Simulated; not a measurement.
# ThSO: a line through an energy map, part 2 of 2

How does the energy of ThSO (P4/nmm, No. 129; 6 atoms in the cell) vary with volume per atom at fixed shape, at shift of S5 along [0 0 1] = 0.12 Å?

DFT PBE, scalar-relativistic, plane waves, PAW. Earlier steps stand in the parts before.

## Step 9: Point (0.12 Å, 19.397 Å³)

Contents of input.yaml:

```yaml
crystal:
  lattice:
    - [4.0856041304, 0.0, 0.0]
    - [0.0, 4.0856041304, 0.0]
    - [0.0, 0.0, 6.9722547747]
  atoms:
    - { symbol: Th, position: [0.5, 0.0, 0.1998318919] }
    - { symbol: Th, position: [0.0, 0.5, 0.8001681081] }
    - { symbol: O, position: [0.0, 0.0, 0.0] }
    - { symbol: O, position: [0.5, 0.5, 0.0] }
    - { symbol: S, position: [0.5, 0.0, 0.6557701022] }
    - { symbol: S, position: [0.0, 0.5, 0.3442298978] }
basis:
  ecutwfc: 420
kpoints:
  mp_grid: { grid: [8, 8, 4] }
hamiltonian:
  xc: pbe
scf:
  occupations: { method: gaussian, width: 0.05 }
output:
  forces: true
  stress: true
  eigenvalues: true
  write_density: true
  write_potential: true
  elf: true
  volumetric_format: npy
```

The run is started by

```console
$ dft run input.yaml --threads 4 --pin off --max-ram 10240MiB --backend cpu --events-out ev --progress --plain --runs-dir out
```

Standard output (excerpt; [...] marks lines left out):

```text
[...]
SCF converged after 6 iterations
Free energy (F): -29419.187563 eV
[...]
E sigma→0 (E₀):  -29419.187563 eV
Fermi energy:    11.539784 eV
[...]
--- Forces (eV/Å), atoms counted from 1 ---
  atom   1  Th     0.00000000     0.00000000    -0.96067632
  atom   2  Th     0.00000000     0.00000000     0.96067632
  atom   3  O      0.00000000     0.00000000     0.00000000
  atom   4  O      0.00000000     0.00000000    -0.00000000
  atom   5  S      0.00000000     0.00000000    -0.72405513
  atom   6  S      0.00000000     0.00000000     0.72405513
[...]
--- Stress (GPa, compression-positive) ---
       -9.734826       0.000000       0.000000
        0.000000      -9.734826       0.000000
        0.000000       0.000000      -8.708125
  P = ⅓ Tr σ = -9.3926 GPa (-93.926 kbar)
--- Band table (eV; the first three rows and the last of 45) ---
[...]
```

It took 3.8 s on 4 threads of Arm Neoverse V1, shared host; peak memory 0.51 GiB.

Density in a lattice plane of the grid's cell (edges 4.09 and 6.97 Å, at 0.000 of the third edge), which holds Th and O and S.

Values in e/Å³, 12 rows by 8 columns:
```
2.15 0.87 0.17 0.06 0.06 0.06 0.17 0.87
0.20 0.14 0.12 0.19 0.24 0.19 0.12 0.14
0.07 0.11 0.31 0.82 1.03 0.82 0.31 0.11
0.06 0.12 0.51 1.10 0.18 1.10 0.51 0.12
0.04 0.08 0.33 0.97 1.09 0.97 0.33 0.08
0.03 0.04 0.12 0.32 0.47 0.32 0.12 0.04
0.04 0.04 0.07 0.15 0.21 0.15 0.07 0.04
0.06 0.07 0.19 0.70 1.10 0.70 0.19 0.07
0.07 0.11 0.65 1.53 0.96 1.53 0.65 0.11
0.20 0.20 0.75 1.46 0.73 1.46 0.75 0.20
2.15 0.97 0.44 1.00 1.43 1.00 0.44 0.97
7.64 3.03 0.35 0.14 0.16 0.14 0.35 3.03
```
Columns run along the first of these edges and rows up along the second, over one cell in 8 and 12 even steps from the bottom left corner. Atoms in the plane (fractional): Th at (0.50, 0.20), O at (0.00, 0.00), S at (0.50, 0.66).

ELF in the same plane.

Values, 12 rows by 8 columns:
```
0.81 0.75 0.26 0.05 0.05 0.05 0.26 0.75
0.31 0.16 0.14 0.51 0.66 0.51 0.14 0.16
0.05 0.20 0.72 0.85 0.78 0.85 0.72 0.20
0.07 0.43 0.83 0.66 0.02 0.66 0.83 0.43
0.04 0.29 0.76 0.83 0.68 0.83 0.76 0.29
0.02 0.07 0.42 0.78 0.86 0.78 0.42 0.07
0.04 0.03 0.05 0.15 0.24 0.15 0.05 0.03
0.07 0.04 0.20 0.69 0.84 0.69 0.20 0.04
0.05 0.06 0.65 0.70 0.15 0.70 0.65 0.06
0.31 0.15 0.63 0.60 0.04 0.60 0.63 0.15
0.81 0.74 0.27 0.77 0.85 0.77 0.27 0.74
0.22 0.79 0.46 0.08 0.15 0.08 0.46 0.79
```
Columns run along the first of these edges and rows up along the second, over one cell in 8 and 12 even steps from the bottom left corner. Atoms in the plane (fractional): Th at (0.50, 0.20), O at (0.00, 0.00), S at (0.50, 0.66).

Both are smooth fields of the valence electrons: close to the nuclei they are not physical.

The highest ELF values outside the cores: 0.90 in the shell around S, 0.8 Å from S; 0.83 in the shell around O, 0.6 Å from O.

That is 64 meV/atom from the zero.

## Step 10: Grid point (0.12 Å, 19.771 Å³)

input.yaml, as its differences from that of step 9:

```diff
@@ -2,5 +2,5 @@
   lattice:
-    - [4.0856041304, 0.0, 0.0]
-    - [0.0, 4.0856041304, 0.0]
-    - [0.0, 0.0, 6.9722547747]
+    - [4.1116957782, 0.0, 0.0]
+    - [0.0, 4.1116957782, 0.0]
+    - [0.0, 0.0, 7.016781266]
   atoms:
@@ -24,5 +24 @@
   eigenvalues: true
-  write_density: true
-  write_potential: true
-  elf: true
-  volumetric_format: npy
```

The run is started by

```console
$ dft run input.yaml --threads 4 --pin off --max-ram 10240MiB --backend cpu --events-out ev --progress --plain --runs-dir out
```

Standard output (excerpt; [...] marks lines left out):

```text
Warning: RAYON_NUM_THREADS=4 ignored (pool sized by the plan → 4); use --threads N
[...]
[... 5 set-up lines as earlier in the session ...]
[...]
Crystal: 6 atoms, lattice volume = 118.626 Å³
Basis set: ecut = 420 eV, 2327 PW (Γ), exchange–correlation on 60×60×96 points (8 copies of the dense FFT grid, shifted against one another)
Bands: 30, of which v1, the nominal top of the filled ones, is band 24 counted from 1 (23 counted from 0)
[... 2 set-up lines as earlier in the session ...]
k-points: 45 of 256
[...]
SCF iter   1: F=—  HF=-29419.030938 eV  |F-HF|=—  |Δ(HF+E_count)|=         —  Δρ=4.53e-3  dr2=1.02e-2  ethr=1.77e-3  ⟨swp⟩=5.1  Hψ=5912  notcnv=0
[...]
SCF iter   6: F=-29419.042571 eV  HF=-29419.042571 eV  |F-HF|=5.12e-8  |Δ(HF+E_count)|=   8.17e-7  Δρ=7.47e-6  dr2=4.76e-8  ethr=2.08e-10  ⟨swp⟩=11.6  Hψ=6987  notcnv=0
[...]
SCF converged after 6 iterations
Free energy (F): -29419.042571 eV
[...]
E sigma→0 (E₀):  -29419.042571 eV
Fermi energy:    11.262462 eV
[...]
--- Forces (eV/Å), atoms counted from 1 ---
  atom   1  Th     0.00000000     0.00000000    -1.10489795
  atom   2  Th     0.00000000     0.00000000     1.10489795
  atom   3  O      0.00000000     0.00000000     0.00000000
  atom   4  O      0.00000000     0.00000000    -0.00000000
  atom   5  S      0.00000000     0.00000000    -0.67613099
  atom   6  S      0.00000000     0.00000000     0.67613099
[...]
--- Stress (GPa, compression-positive) ---
      -11.734217       0.000000       0.000000
        0.000000     -11.734217       0.000000
        0.000000       0.000000     -10.386318
  P = ⅓ Tr σ = -11.2849 GPa (-112.849 kbar)
--- Band table (eV; the first three rows and the last of 45) ---
[...]
```

Wall time 2.8 s (4 threads of Arm Neoverse V1, shared host); peak memory 0.5 GiB.

That is 88 meV/atom from the zero.

## Step 11: The run at (0.12 Å, 20.146 Å³)

input.yaml, as its differences from that of step 10:

```diff
@@ -2,5 +2,5 @@
   lattice:
-    - [4.1116957782, 0.0, 0.0]
-    - [0.0, 4.1116957782, 0.0]
-    - [0.0, 0.0, 7.016781266]
+    - [4.1375288832, 0.0, 0.0]
+    - [0.0, 4.1375288832, 0.0]
+    - [0.0, 0.0, 7.0608665428]
   atoms:
```

The run is started by

```console
$ dft run input.yaml --threads 4 --pin off --max-ram 10240MiB --backend cpu --events-out ev --progress --plain --runs-dir out
```

Standard output (excerpt; [...] marks lines left out):

```text
[...]
SCF converged after 6 iterations
Free energy (F): -29418.871967 eV
[...]
E sigma→0 (E₀):  -29418.871967 eV
Fermi energy:    10.993561 eV
[...]
--- Forces (eV/Å), atoms counted from 1 ---
  atom   1  Th     0.00000000     0.00000000    -1.23825995
  atom   2  Th     0.00000000     0.00000000     1.23825995
  atom   3  O      0.00000000     0.00000000    -0.00000000
  atom   4  O      0.00000000     0.00000000    -0.00000000
  atom   5  S      0.00000000     0.00000000    -0.63108758
  atom   6  S      0.00000000     0.00000000     0.63108758
[...]
--- Stress (GPa, compression-positive) ---
      -13.526111       0.000000       0.000000
        0.000000     -13.526111       0.000000
        0.000000       0.000000     -11.892546
  P = ⅓ Tr σ = -12.9816 GPa (-129.816 kbar)
--- Band table (eV; the first three rows and the last of 45) ---
[...]
```

It took 2.9 s on 4 threads of Arm Neoverse V1, shared host; peak memory 0.51 GiB.

That is 116 meV/atom from the zero.

## Step 12: The run at (0.12 Å, 20.520 Å³)

input.yaml, as its differences from that of step 11:

```diff
@@ -2,5 +2,5 @@
   lattice:
-    - [4.1375288832, 0.0, 0.0]
-    - [0.0, 4.1375288832, 0.0]
-    - [0.0, 0.0, 7.0608665428]
+    - [4.1629757473, 0.0, 0.0]
+    - [0.0, 4.1629757473, 0.0]
+    - [0.0, 0.0, 7.1042926836]
   atoms:
```

The run is started by

```console
$ dft run input.yaml --threads 4 --pin off --max-ram 10240MiB --backend cpu --events-out ev --progress --plain --runs-dir out
```

Standard output (excerpt; [...] marks lines left out):

```text
[...]
SCF converged after 6 iterations
Free energy (F): -29418.679318 eV
[...]
E sigma→0 (E₀):  -29418.679318 eV
Fermi energy:    10.733899 eV
[...]
--- Forces (eV/Å), atoms counted from 1 ---
  atom   1  Th     0.00000000     0.00000000    -1.36088880
  atom   2  Th     0.00000000     0.00000000     1.36088880
  atom   3  O      0.00000000     0.00000000    -0.00000000
  atom   4  O      0.00000000     0.00000000     0.00000000
  atom   5  S      0.00000000     0.00000000    -0.58893913
  atom   6  S      0.00000000     0.00000000     0.58893913
[...]
--- Stress (GPa, compression-positive) ---
      -15.121778       0.000000       0.000000
        0.000000     -15.121778       0.000000
        0.000000       0.000000     -13.235911
  P = ⅓ Tr σ = -14.4932 GPa (-144.932 kbar)
--- Band table (eV; the first three rows and the last of 45) ---
[...]
```

It took 3 s on 4 threads of Arm Neoverse V1, shared host; peak memory 0.51 GiB.

That is 149 meV/atom from the zero.

## Step 13: Results

The summary covers parts 1 to 2.

```
volume per atom at fixed shape (Å³)  step  energy (meV/atom)  slope (meV/atom per Å³)  pressure (GPa)  band gap on the k-mesh (eV)  largest force on an atom (eV/Å)
                             16.778     3                 61                      −73            11.7                         0.70                             1.17
                             17.152     4                 38                      −47             7.6                         0.77                             1.09
                             17.526     5                 25                      −25             3.9                         0.84                             1.02
                             17.900     6                 20                       −4             0.7                         0.90                             0.95
                             18.275     –                 22                       14            −2.3                         0.95                             0.89
                             18.649     7                 30                       31            −4.9                         1.00                             0.83
                             19.023     8                 44                       45            −7.3                         1.04                             0.80
                             19.397     9                 64                       59            −9.4                         1.08                             0.96
                             19.771    10                 88                       70           −11.3                         1.11                             1.10
                             20.146    11                116                       81           −13.0                         1.14                             1.24
                             20.520    12                149                       90           −14.5                         1.17                             1.36
```

Energies count from the relaxed crystal. Rows without a step come from runs not printed here or follow by symmetry. Slopes come from the forces (and the stress, where the cell changes), not from differences of energies.

What this shows: The lowest point of the line is at 17.900 Å³, 20 meV/atom from the zero. Energies and slopes round the minimum, fitted together, put the minimum at 17.9810 Å³, with a curvature of about 50 meV/atom per (Å³)². V·d²E/dV² there is about 140 GPa, a bulk modulus under this line's constraint. The highest point computed, at 20.520 Å³, lies 129 meV/atom above the lowest. This is one cut through a surface in two coordinates; the map's lowest point lies off it. A rigid map gives upper bounds: relaxing the other coordinates can only lower a point. Spin-orbit coupling is left out, which matters for the bands of Th.

These are semilocal Kohn-Sham gaps, which aren't the measured quantity. Such gaps usually fall short of the measured ones.
